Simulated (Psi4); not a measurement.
# ICl (iodine monochloride) at BLYP/def2-TZVP (core potential)

What is the vertical ionisation energy of ICl (iodine monochloride) at BLYP/def2-TZVP (core potential)? 

The calculation is run with Psi4 1.11.

4 further runs of the same task are left out: 4 that didn't finish.

## (1) The system as given

The species is ICl (2 atoms), meant as a singlet with charge 0. As SMILES, `ClI`. The shape is that of a PBE0-D4/def2-TZVP optimisation.

Bond lengths: Cl1–I2 2.312 Å.

## (2) The energy at BLYP/def2-TZVP (core potential)

Contents of input.json:

```json
{
 "schema_name": "qcschema_input",
 "schema_version": 1,
 "molecule": {
  "schema_name": "qcschema_molecule",
  "schema_version": 2,
  "symbols": ["Cl", "I"],
  "geometry": [0.0, 0.0, -0.00487549, 0.0, 0.0, 4.36356659],
  "molecular_charge": 0,
  "molecular_multiplicity": 1,
  "fix_symmetry": "c1"
 },
 "driver": "energy",
 "model": {
  "method": "blyp",
  "basis": "def2-TZVP"
 },
 "keywords": {
  "puream": true,
  "e_convergence": 1e-09,
  "d_convergence": 1e-08,
  "scf_type": "pk",
  "dft_radial_points": 99,
  "dft_spherical_points": 590
 }
}
```

The run is started by

```bash
$ psi4 --qcschema input.json -n 1 --memory 2200MB
```

stdout:

```text
[...]
    !!!  WARNING: ECP capability is in beta. Please check occupations closely.  !!!
[...]
  Running in c1 symmetry.
[...]
  Nuclear repulsion =   97.288688327990840
[...]
  Multiplicity = 1
[...]
  Nalpha       = 21
  Nbeta        = 21
[...]
    Number of basis functions: 87
[...]
   @RKS iter   1:  -757.50229525018904   -1.83757e+00   1.06075e-02 ADIIS/DIIS
[...]
   @RKS iter  11:  -757.86489686241271   -7.27596e-12   3.46756e-09 DIIS
[...]
    Orbital Energies [Eh]
    ---------------------
    Doubly Occupied:
       1A   -100.743657     2A     -9.191040     3A     -7.023931
       4A     -7.011136     5A     -7.011136     6A     -6.649592
       7A     -4.721267     8A     -4.701690     9A     -4.701690
      10A     -1.855422    11A     -1.849609    12A     -1.849609
      13A     -1.833810    14A     -1.833810    15A     -0.777286
      16A     -0.635484    17A     -0.383323    18A     -0.318845
      19A     -0.318845    20A     -0.235239    21A     -0.235239
[...]
  @RKS Final Energy:  -757.86489686241271
   => Energetics <=
    Nuclear Repulsion Energy =             97.2886883279908403
    One-Electron Energy =               -1346.9079988006494659
    Two-Electron Energy =                 542.1667986763268345
    DFT Exchange-Correlation Energy =     -50.4123850660810149
    Empirical Dispersion Energy =           0.0000000000000000
    VV10 Nonlocal Energy =                  0.0000000000000000
    Total Energy =                       -757.8648968624127065
[...]
 Multipole Moments:
 ------------------------------------------------------------------------------------
     Multipole            Electronic (a.u.)      Nuclear  (a.u.)        Total (a.u.)
 ------------------------------------------------------------------------------------
 L = 1.  Multiply by 2.5417464519 to convert [e a0] to [Debye]
 Dipole X            :         -0.0000002            0.0000000           -0.0000002
 Dipole Y            :         -0.0000001            0.0000000           -0.0000001
 Dipole Z            :         35.0481997          -34.6282318            0.4199678
 Magnitude           :                                                    0.4199678
[...]
```

The result, in JSON:

```text
{
 "driver": "energy",
 "model": {
  "method": "blyp",
  "basis": "def2-TZVP"
 },
 "success": true,
 "return_result": -757.8648968624127,
 "properties": {
  "calcinfo_nbasis": 87,
  "calcinfo_nmo": 87,
  "calcinfo_nalpha": 21,
  "calcinfo_nbeta": 21,
  "calcinfo_natom": 2,
  "nuclear_repulsion_energy": 97.28868832799084,
  "return_energy": -757.8648968624127,
  "scf_one_electron_energy": -1346.9079988006495,
  "scf_two_electron_energy": 542.1667986763268,
  "scf_xc_energy": -50.412385066081015,
  "scf_dipole_moment": [-2.0063687492661266e-07, -1.179070868887267e-07, 0.41996783295218876],
  "scf_total_energy": -757.8648968624127,
  "scf_iterations": 11
 }
}
```

Wall time 3.3 s (1 thread of AMD EPYC 9R45 (Zen 5), shared host); peak memory 0.54 GiB.

## (3) The doublet cation: energy and forces at UBLYP/def2-TZVP (core potential)

Contents of job.dat:

```
memory 2200 mb

molecule {
  1 2
  Cl
  I 1 2.31168
  symmetry c1
}

set {
  basis def2-TZVP
  reference uks
  puream true
  e_convergence 1e-09
  d_convergence 1e-06
  scf_type pk
  dft_radial_points 99
  dft_spherical_points 590
  maxiter 150
  level_shift 0.3
  level_shift_cutoff 1e-09
}

energy_value, wavefunction = gradient("blyp", return_wfn=True)
```

The run is started by

```bash
$ psi4 -i job.dat -o job.out -n 1
```

job.out:

```text
[...]
    !!!  WARNING: ECP capability is in beta. Please check occupations closely.  !!!
[...]
  Running in c1 symmetry.
[...]
  Nuclear repulsion =   97.288688112000841
[...]
  Multiplicity = 2
[...]
  Nalpha       = 21
  Nbeta        = 20
[...]
    Number of basis functions: 87
[...]
   @UKS iter   1:  -757.00315496913481   -1.33812e+00   1.12602e-02 ADIIS/DIIS/SHIFT
[...]
   @UKS iter  31:  -757.50427822709889   -7.73525e-10   3.74975e-07 DIIS/SHIFT
[...]
   @S^2 Observed:                7.515231211E-01
[...]
    Orbital Energies [Eh]
    ---------------------
    Alpha Occupied:
       1A   -101.028169     2A     -9.471708     3A     -7.303674
       4A     -7.297809     5A     -7.289296     6A     -6.946116
       7A     -5.013534     8A     -5.007724     9A     -4.992520
      10A     -2.151117    11A     -2.150320    12A     -2.137818
      13A     -2.133487    14A     -2.130538    15A     -1.048138
      16A     -0.917249    17A     -0.646116    18A     -0.593730
      19A     -0.572359    20A     -0.520096    21A     -0.493444
    Alpha Virtual:
      22A     -0.111728    23A      0.197569    24A      0.197832
      25A      0.213218    26A      0.221913    27A      0.221940
[...]
  @UKS Final Energy:  -757.50427822709889
   => Energetics <=
    Nuclear Repulsion Energy =             97.2886881120008411
    One-Electron Energy =               -1335.0996979517908585
    Two-Electron Energy =                 530.4137151292973158
    DFT Exchange-Correlation Energy =     -50.1069835166060926
    Empirical Dispersion Energy =           0.0000000000000000
    VV10 Nonlocal Energy =                  0.0000000000000000
    Total Energy =                       -757.5042782270988937
[...]
 Multipole Moments:
 ------------------------------------------------------------------------------------
     Multipole            Electronic (a.u.)      Nuclear  (a.u.)        Total (a.u.)
 ------------------------------------------------------------------------------------
 L = 1.  Multiply by 2.5417464519 to convert [e a0] to [Debye]
 Dipole X            :          0.0000002            0.0000000            0.0000002
 Dipole Y            :          0.0000002            0.0000000            0.0000002
 Dipole Z            :         34.5734441          -34.6282319           -0.0547878
 Magnitude           :                                                    0.0547878
[...]
  -Total Gradient:
     Atom            X                  Y                   Z
    ------   -----------------  -----------------  -----------------
       1       -0.000000001312     0.000000000039    -0.006978884804
       2        0.000000001313    -0.000000000038     0.006985561785
[...]
```

Wall time 12 s (1 thread of AMD EPYC 9R45 (Zen 5), shared host); peak memory 0.54 GiB.

## (4) Outcome

Level: BLYP/def2-TZVP (core potential).

| quantity | value |
| --- | --- |
| singlet ICl: total energy | -757.86490 Eh |
| singlet ICl: dipole moment | 1.07 D |
| singlet ICl: HOMO energy | -6.40 eV |
| singlet ICl: LUMO energy | -4.17 eV |
| singlet ICl: HOMO–LUMO gap | 2.23 eV |
| doublet cation: total energy | -757.50428 Eh |
| doublet cation: HOMO energy (highest over α and β) | -13.24 eV |
| doublet cation: ⟨S²⟩ | 0.752 |
| doublet cation: largest force on an atom | 0.359 eV/Å |
| vertical ionisation energy (to the doublet cation) | 9.813 eV |

Removing an electron at fixed nuclei costs 9.81 eV (226 kcal/mol). −ε(HOMO) before ionisation, 6.40 eV, is 3.41 eV below this ionisation energy.
